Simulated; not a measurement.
# WSeS: the cost of one run

Program: an electronic-structure code. Level of theory: DFT PBE+D3(BJ), scalar-relativistic, plane waves, PAW. These are calculated values, not measurements.

19 further runs of the same task are left out: 19 set aside as unsound or not needed.

## 1. The structure to begin with

It takes space group P3m1 (No. 156, trigonal). The conventional cell has a = 3.093 Å, b = 3.093 Å, c = 32.000 Å, α = 90.00°, β = 90.00°, γ = 120.00°. W (site symmetry 3m) is surrounded by 3 S at 2.38 Å and 3 Se at 2.50 Å. Around S (site symmetry 3m) lie 3 W at 2.38 Å. Around Se (site symmetry 3m) lie 3 W at 2.50 Å.

As a file:

```
CELL_PARAMETERS angstrom
3.09300 0.00000 0.00000
-1.54650 2.67862 0.00000
0.00000 0.00000 32.00000
ATOMIC_POSITIONS crystal
W 0.00000 0.00000 0.50188
S 0.33333 0.66667 0.55093
Se 0.33333 0.66667 0.44724
```

This is the geometry of the first run shown, built on a cell relaxed beforehand with the same method.

## 2. The scan

Atoms count from 1 in the order of the input.

The lattice constant and the thickness of a sheet are varied, nothing relaxed.

- lattice constant a of the sheet (both vectors scaled alike): 7 values from 3.093 to 3.350 Å
- thickness: height of S2 above Se3, all heights scaled alike: 7 values from 3.091 to 3.431 Å

Nothing else is relaxed. Points are written as (first, second).

## 3. The run at (3.093 Å, 3.318 Å)

Along c the cell is not periodic, so the sheet has no images above or below.

Contents of input.yaml:

```yaml
crystal:
  lattice:
    - [3.093, 0.0, 0.0]
    - [-1.5465, 2.6786165739, 0.0]
    - [0.0, 0.0, 32.0]
  atoms:
    - { symbol: W, position: [0.0, 0.0, 0.5018806933] }
    - { symbol: S, position: [0.3333333333, 0.6666666667, 0.5509274238] }
    - { symbol: Se, position: [0.3333333333, 0.6666666667, 0.4472399238] }
  periodic: [true, true, false]
basis:
  ecutwfc: 420
kpoints:
  mp_grid: { grid: [12, 12, 1] }
hamiltonian:
  xc: pbe
  dispersion: d3bj
scf:
  occupations: { method: gaussian, width: 0.02 }
output:
  forces: true
  stress: true
  eigenvalues: true
```

Launch:

```
$ dft run input.yaml --threads 1 --pin off --max-ram 3072MiB --backend cpu --events-out ev --progress --plain --runs-dir out
```

What time and memory should one allow on 1 thread of Intel Xeon Platinum 8375C at 2.90GHz (Ice Lake), shared host?

About 17 s, with a peak of 0.54 GiB.
